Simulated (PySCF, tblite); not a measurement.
**C3H9BrGeSi: geometry, infrared bands and NMR shifts**

Aim: predict the infrared bands and NMR shifts of C3H9BrGeSi (`C=C(C)[SiH2][GeH2][Br]`).

The runs use tblite 0.8.0 and PySCF 2.14.0, with density-fitted response routines of our own; the level of theory stands in each step. All values are computed, except where a source is named. Atoms count from 0, in the outputs and in this text.

### Step 1. The starting structure

15 atoms, charge 0, multiplicity 1; geometry from: force field or distance geometry start.

Bonds of the start (Å): C0–C1 1.33, C1–C2 1.52, C1–Si3 1.85, Si3–Ge4 2.32, Ge4–Br5 2.32, C0–H6 1.10, C0–H7 1.09, C2–H8 1.11, C2–H9 1.11, C2–H10 1.10, Si3–H11 1.46, Si3–H12 1.47, Ge4–H13 1.55, Ge4–H14 1.56.

### Step 2. Optimising the geometry with GFN2-xTB

The job: settings as JSON, then the geometry in Å.

```
{"job": {"kind": "relax", "xc": "GFN2-xTB", "basis": "xTB"}, "charge": 0, "multiplicity": 1}
C      0.991900     1.498900     0.307400
C      0.909600     0.198600     0.024700
C      1.902300    -0.764200     0.658600
Si    -0.400000    -0.428900    -1.120200
Ge    -2.478000     0.019700    -0.198600
Br    -2.611800    -0.932800     1.910200
H      0.281300     2.206100    -0.135800
H      1.751100     1.893100     0.983200
H      1.703300    -1.806600     0.329400
H      1.804200    -0.719300     1.766200
H      2.924000    -0.487500     0.355700
H     -0.276900     0.224900    -2.415300
H     -0.266600    -1.888300    -1.278300
H     -3.578800    -0.571200    -1.119000
H     -2.659900     1.565300    -0.090100
```

On the command line:

```
OMP_NUM_THREADS=1 python probes_run.py task.json out
```

One launch serves the whole session: the jobs run in the order shown.

The program printed:

```text
step      E/eV     max force
  0    -510.56612    1.351
  1    -510.62514    0.573
  2    -510.66602    0.486
  3    -510.69357    0.681
  4    -510.73505    0.570
  5    -510.76811    0.433
  6    -510.78509    0.264
  7    -510.79373    0.262
  8    -510.79840    0.174
  9    -510.80227    0.154
 10    -510.80639    0.177
 11    -510.81031    0.233
 12    -510.81324    0.170
 13    -510.81489    0.115
 14    -510.81583    0.107
 15    -510.81643    0.063
 16    -510.81679    0.045
 17    -510.81699    0.037
 18    -510.81709    0.032
 19    -510.81716    0.020
 20    -510.81722    0.020
 21    -510.81729    0.037
 22    -510.81739    0.047
 23    -510.81747    0.041
 24    -510.81753    0.021
 25    -510.81757    0.019
 26    -510.81761    0.020
 27    -510.81765    0.021
 28    -510.81768    0.016
 29    -510.81770    0.011
 30    -510.81771    0.013
 31    -510.81774    0.014
 32    -510.81776    0.014
 33    -510.81778    0.011
 34    -510.81780    0.011
 35    -510.81781    0.012
 36    -510.81784    0.015
 37    -510.81786    0.014
 38    -510.81787    0.011
 39    -510.81789    0.010
 40    -510.81791    0.017
 41    -510.81795    0.022
 42    -510.81799    0.018
 43    -510.81802    0.013
 44    -510.81805    0.013
 45    -510.81809    0.020
 46    -510.81814    0.029
 47    -510.81822    0.031
 48    -510.81829    0.024
 49    -510.81835    0.020
 50    -510.81840    0.020
 51    -510.81847    0.026
 52    -510.81856    0.031
 53    -510.81864    0.028
 54    -510.81871    0.021
 55    -510.81877    0.020
 56    -510.81882    0.020
 57    -510.81886    0.021
 58    -510.81891    0.018
 59    -510.81896    0.020
 60    -510.81903    0.025
 61    -510.81912    0.030
 62    -510.81921    0.030
 63    -510.81929    0.027
 64    -510.81936    0.016
 65    -510.81941    0.017
 66    -510.81945    0.024
 67    -510.81951    0.029
 68    -510.81959    0.028
 69    -510.81967    0.026
 70    -510.81975    0.020
 71    -510.81982    0.023
 72    -510.81989    0.031
 73    -510.82000    0.037
 74    -510.82012    0.029
 75    -510.82022    0.026
 76    -510.82031    0.023
 77    -510.82043    0.047
 78    -510.82062    0.073
 79    -510.82092    0.082
 80    -510.82145    0.061
 81    -510.82195    0.073
 82    -510.82264    0.068
 83    -510.82367    0.118
 84    -510.82514    0.146
 85    -510.82575    0.148
 86    -510.82850    0.170
 87    -510.83028    0.186
 88    -510.83229    0.129
 89    -510.83559    0.160
 90    -510.83798    0.169
 91    -510.83729    0.170
 92    -510.84116    0.117
 93    -510.84218    0.090
 94    -510.84364    0.074
 95    -510.84709    0.087
 96    -510.84932    0.123
 97    -510.85182    0.103
 98    -510.85236    0.141
 99    -510.85371    0.126
100    -510.85448    0.081
101    -510.85522    0.067
102    -510.85661    0.082
103    -510.85813    0.097
104    -510.85943    0.088
105    -510.86055    0.085
106    -510.86166    0.075
107    -510.86238    0.049
108    -510.86279    0.051
109    -510.86313    0.056
110    -510.86375    0.063
111    -510.86484    0.094
112    -510.86630    0.134
113    -510.86732    0.121
114    -510.86800    0.139
115    -510.86898    0.050
116    -510.86936    0.046
117    -510.86975    0.042
118    -510.87028    0.057
119    -510.87086    0.062
120    -510.87158    0.087
121    -510.87243    0.111
122    -510.87341    0.103
123    -510.87434    0.080
124    -510.87504    0.051
125    -510.87544    0.068
126    -510.87586    0.065
127    -510.87625    0.045
128    -510.87680    0.041
129    -510.87705    0.041
130    -510.87780    0.048
131    -510.87856    0.061
132    -510.87942    0.058
133    -510.88007    0.050
134    -510.88072    0.056
135    -510.88153    0.079
136    -510.88222    0.107
137    -510.88331    0.101
138    -510.88434    0.073
139    -510.88590    0.102
140    -510.88665    0.119
141    -510.88781    0.097
142    -510.88969    0.083
143    -510.89092    0.097
144    -510.89223    0.083
145    -510.89367    0.069
146    -510.89412    0.064
147    -510.89454    0.038
148    -510.89487    0.029
149    -510.89503    0.031
150    -510.89521    0.031
151    -510.89535    0.026
152    -510.89550    0.023
153    -510.89568    0.033
154    -510.89584    0.033
155    -510.89598    0.024
156    -510.89609    0.023
157    -510.89619    0.021
158    -510.89627    0.017
159    -510.89634    0.019
160    -510.89641    0.022
161    -510.89653    0.026
162    -510.89671    0.033
163    -510.89692    0.031
164    -510.89709    0.025
165    -510.89719    0.022
166    -510.89727    0.018
167    -510.89735    0.019
168    -510.89743    0.021
169    -510.89752    0.021
170    -510.89764    0.029
171    -510.89779    0.035
172    -510.89797    0.032
173    -510.89814    0.036
174    -510.89827    0.034
175    -510.89843    0.030
176    -510.89861    0.030
177    -510.89885    0.033
178    -510.89904    0.035
179    -510.89924    0.027
180    -510.89939    0.025
181    -510.89951    0.021
182    -510.89960    0.038
183    -510.89967    0.025
184    -510.89976    0.031
185    -510.89988    0.056
186    -510.89998    0.040
187    -510.90009    0.037
188    -510.90054    0.041
189    -510.90088    0.067
190    -510.90162    0.098
191    -510.90315    0.148
192    -510.90459    0.117
193    -510.90608    0.182
194    -510.90595    0.186
195    -510.90740    0.178
196    -510.90817    0.048
197    -510.90869    0.060
198    -510.90907    0.056
199    -510.90929    0.041
200    -510.90941    0.027
201    -510.90950    0.030
202    -510.90967    0.030
203    -510.90983    0.029
204    -510.90999    0.026
205    -510.91013    0.032
206    -510.91022    0.024
207    -510.91028    0.016
208    -510.91031    0.015
209    -510.91034    0.013
210    -510.91037    0.012
211    -510.91039    0.010
212    -510.91041    0.011
213    -510.91044    0.010
214    -510.91047    0.012
215    -510.91050    0.013
216    -510.91052    0.010
```

Relaxation path: (not every step is listed)

```
step  energy from step 0 (eV)  largest force (eV/Å)
   0                   0.0000                1.3510
   1                  -0.0590                0.5728
   2                  -0.0999                0.4860
   3                  -0.1275                0.6807
   4                  -0.1689                0.5702
   5                  -0.2020                0.4326
   6                  -0.2190                0.2636
   7                  -0.2276                0.2619
   8                  -0.2323                0.1740
  28                  -0.2516                0.0164
  48                  -0.2522                0.0237
  68                  -0.2535                0.0282
  88                  -0.2662                0.1291
 108                  -0.2967                0.0508
 128                  -0.3107                0.0409
 148                  -0.3288                0.0289
 168                  -0.3313                0.0211
 188                  -0.3344                0.0412
 208                  -0.3442                0.0151
 211                  -0.3443                0.0100
 212                  -0.3443                0.0110
 213                  -0.3443                0.0100
 214                  -0.3443                0.0120
 215                  -0.3444                0.0128
 216                  -0.3444                0.0099
```

Close pairs (by a distance rule), those that changed most:

```
   bond  before (Å)  after (Å)  change (Å)
Si3–Ge4       2.317      2.367      +0.050
 C1–Si3       1.849      1.886      +0.036
Ge4–H14       1.560      1.530      -0.030
  C2–H9       1.113      1.088      -0.025
Ge4–H13       1.552      1.528      -0.024
  C1–C2       1.521      1.497      -0.024
  C2–H8       1.111      1.089      -0.022
Ge4–Br5       2.318      2.302      -0.015
```

The next job starts from the end point, and lists it.

### Step 3. Harmonic vibrations with GFN2-xTB

The job: settings as JSON, then the geometry in Å.

```
{"job": {"kind": "ir", "xc": "GFN2-xTB", "basis": "xTB"}, "charge": 0, "multiplicity": 1}
C      0.668647     1.073060     1.060326
C      0.939203     0.059458     0.248004
C      2.324221    -0.493105     0.111034
Si    -0.391462    -0.782954    -0.789057
Ge    -2.466368     0.327142    -0.530419
Br    -3.464496    -0.145012     1.489963
H     -0.329459     1.473355     1.170979
H      1.428199     1.549502     1.661817
H      2.338925    -1.541443     0.405556
H      3.031815     0.053500     0.730758
H      2.650751    -0.440127    -0.926539
H     -0.052460    -0.741353    -2.215162
H     -0.557519    -2.183470    -0.382944
H     -3.580782    -0.055531    -1.503011
H     -2.543628     1.854967    -0.553219
```

The program printed:

```text
mode    cm-1     km/mol
  1      19.8      1.38
  2      33.0      0.63
  3      71.4      1.76
  4     109.8      3.57
  5     133.6      0.70
  6     224.9      1.24
  7     278.8     16.47
  8     293.2     11.84
  9     300.7     24.46
 10     375.7      6.27
 11     393.5      0.69
 12     451.6     38.87
 13     569.7     15.21
 14     613.1     63.18
 15     632.3    403.22
 16     658.4    410.43
 17     674.9     11.91
 18     705.3    180.86
 19     771.4    234.57
 20     866.7    240.14
 21     910.0     32.01
 22     957.9      6.02
 23    1011.6     15.23
 24    1037.9      0.14
 25    1213.1      3.61
 26    1400.5      4.47
 27    1418.0      3.77
 28    1478.8     10.41
 29    1486.1      3.07
 30    1676.9      4.16
 31    1750.6    369.09
 32    1829.6    526.61
 33    2222.7    268.12
 34    2230.1    306.26
 35    3006.2     23.51
 36    3019.9     17.85
 37    3030.1     24.38
 38    3051.6     32.14
 39    3083.9     50.77
```

Which atoms move in the most intense modes:

```csv
cm⁻¹,km/mol,atoms
632,403.2,"H11 24 %, H13 23 %, H12 17 %"
658,410.4,"H13 35 %, H14 16 %, Si3 13 %"
771,234.6,"H12 45 %, H11 43 %"
867,240.1,"H14 48 %, H13 44 %"
1751,369.1,"H14 61 %, H13 38 %"
1830,526.6,"H13 61 %, H14 38 %"
2223,268.1,H12 94 %
2230,306.3,H11 95 %
```

### Step 4. Nuclear shieldings: PBE0/pcSseg-1

The job, as its differences from that of step 3:

```diff
@@ -1,2 +1,2 @@
-{"job": {"kind": "ir", "xc": "GFN2-xTB", "basis": "xTB"}, "charge": 0, "multiplicity": 1}
+{"job": {"kind": "nmr", "xc": "PBE0", "basis": "pcSseg-1"}, "charge": 0, "multiplicity": 1}
 C      0.668647     1.073060     1.060326
```

With the program's defaults for keys left out, this is: GIAO PBE0/pcSseg-1 NMR shielding, non-relativistic, gas phase.

The program printed:

```text
coarse grid: 58952 points
cycle   1  E = -5058.9740650150  dE = -1.489e+00  |g| = 1.123e+00  |ddm| = 3.650e+00
cycle   2  E = -5058.9455774513  dE =  2.849e-02  |g| = 9.861e-01  |ddm| = 1.136e+00
cycle   3  E = -5059.0517195267  dE = -1.061e-01  |g| = 2.009e-01  |ddm| = 8.162e-01
cycle   4  E = -5059.0572541857  dE = -5.535e-03  |g| = 4.570e-02  |ddm| = 1.801e-01
cycle   5  E = -5059.0574853819  dE = -2.312e-04  |g| = 1.416e-02  |ddm| = 4.347e-02
cycle   6  E = -5059.0575352705  dE = -4.989e-05  |g| = 3.526e-03  |ddm| = 1.371e-02
cycle   7  E = -5059.0575379641  dE = -2.694e-06  |g| = 8.814e-04  |ddm| = 4.356e-03
final grid: 120016 points
cycle   8  E = -5059.0575079487  dE =  7.768e-08  |g| = 1.264e-03  |ddm| = 3.035e-03
cycle   9  E = -5059.0575075465  dE =  4.022e-07  |g| = 1.866e-03  |ddm| = 3.187e-03
cycle  10  E = -5059.0575083122  dE = -7.657e-07  |g| = 2.348e-04  |ddm| = 1.763e-03
cycle  11  E = -5059.0575083257  dE = -1.355e-08  |g| = 3.035e-05  |ddm| = 2.168e-04
cycle  12  E = -5059.0575083259  dE = -2.065e-10  |g| = 8.139e-06  |ddm| = 3.602e-05
converged SCF energy = -5059.0575083259

GIAO shielding tensors (ppm)
atom      isotropic    diamagn.    paramagn.     s11        s22        s33       span
  0 C       46.041     254.488    -208.447    -65.202     61.960    141.364    206.566
  1 C       42.363     262.675    -220.312    -69.008     21.283    174.815    243.824
  2 C      158.434     245.459     -87.025    143.667    144.506    187.130     43.464
  3 Si     408.377     881.232    -472.855    356.294    412.593    456.245     99.951
  4 Ge    1465.504    2756.753   -1291.249   1312.147   1426.103   1658.263    346.116
  5 Br    2890.329    3124.946    -234.617   2766.841   2898.898   3005.247    238.407
  6 H       25.620      32.997      -7.377     22.248     25.052     29.559      7.311
  7 H       25.425      31.098      -5.673     23.215     24.575     28.485      5.270
  8 H       29.528      28.344       1.184     25.414     28.378     34.793      9.379
  9 H       29.525      28.764       0.761     25.592     27.911     35.071      9.479
 10 H       29.595      28.395       1.200     25.399     28.415     34.969      9.570
 11 H       27.309      28.910      -1.601     23.110     26.016     32.801      9.690
 12 H       27.145      28.596      -1.451     23.260     26.376     31.799      8.539
 13 H       26.218      27.635      -1.416     18.144     22.412     38.099     19.955
 14 H       26.039      28.877      -2.838     18.852     22.023     37.242     18.391
```

Wall time 95 s (1 thread of Intel Xeon at 2.50GHz, shared host); peak memory 1 GiB.

Shifts follow as δ = σ(reference) − σ, with reference shieldings (ppm) from runs at the same level and on the same kind of geometry: 1H TMS 31.72, 13C TMS 186.9, 29Si TMS 349.2, 73Ge GeMe4 1331, 79Br HBr 2622. The references are single molecules in the gas phase. Atoms listed in one row are averaged.

| atoms | environment | σ (ppm) | δ (ppm) |
| --- | --- | --- | --- |
| C1 | fully substituted alkene carbon | 42.4 | 144.6 |
| C0 | terminal =CH2 carbon | 46.0 | 140.9 |
| C2 | allylic methyl carbon | 158.4 | 28.5 |
| H7 | hydrogen on a terminal =CH2 carbon | 25.43 | 6.29 |
| H6 | hydrogen on a terminal =CH2 carbon | 25.62 | 6.10 |
| H13, H14 | hydrogen on a germanium bonded to Br, Si | 26.13 | 5.59 |
| H11, H12 | hydrogen on a silicon bonded to C, Ge | 27.23 | 4.49 |
| H8, H9, H10 | hydrogen on an allylic methyl carbon | 29.55 | 2.17 |
| Si3 | silicon bonded to C, Ge, 2 H | 408.4 | -59.2 |
| Ge4 | germanium bonded to Br, Si, 2 H | 1466 | -135 |
| Br5 | bromine bonded to Ge | 2890 | -268 |

The run also stored atomic charges by several schemes (e):

| atoms | Mulliken | IAO | Hirshfeld | ESP fit |
| --- | --- | --- | --- | --- |
| C0 | -0.08 | -0.29 | -0.09 | -0.49 |
| C1 | -0.61 | -0.23 | -0.08 | 0.09 |
| C2 | -0.18 | -0.42 | -0.12 | -0.43 |
| Si3 | 0.65 | 0.49 | 0.26 | 0.36 |
| Ge4 | 0.00 | 0.32 | 0.23 | -0.01 |
| Br5 | -0.37 | -0.28 | -0.16 | -0.18 |

Mayer bond orders: C0–C1 1.96, C1–C2 1.04, C1–Si3 0.87, Si3–Ge4 0.85, Ge4–Br5 0.89.

### Step 5. Summary of results

```
                                                              quantity                             value
                             strongest single infrared mode (GFN2-xTB)             1830 cm⁻¹, 527 km/mol
                                          zero-point energy (GFN2-xTB)                     62.9 kcal/mol
                                13C shifts against TMS (PBE0/pcSseg-1)            144.6, 140.9, 28.5 ppm
1H shifts against TMS (PBE0/pcSseg-1, means over atoms taken as alike)  6.29, 6.10, 5.59, 4.49, 2.17 ppm
                               29Si shifts against TMS (PBE0/pcSseg-1)                         -59.2 ppm
                             73Ge shifts against GeMe4 (PBE0/pcSseg-1)                          -135 ppm
                               79Br shifts against HBr (PBE0/pcSseg-1)                          -268 ppm
```

**Reading.** Relaxing lowered the energy by 0.344 eV in 216 steps; the close pair that moved most is Si3–Ge4, from 2.317 to 2.367 Å. All 39 modes are real, so the xTB geometry is a minimum. The strongest single mode, at 1830 cm⁻¹, moves mainly H13 and H14. GFN2-xTB is a fitted tight-binding method: band positions and strengths are rough. Its intensities can rank the bands wrongly. The most deshielded carbon is C1 (fully substituted alkene carbon), at 144.6 ppm: an sp2 carbon of a C=C bond. At PBE0/pcSseg-1: The largest span, 346 ppm, is at Ge4, where the paramagnetic term is -1291 ppm. Spin-orbit coupling is left out, which matters for shieldings and couplings at and beside the heavy atoms.
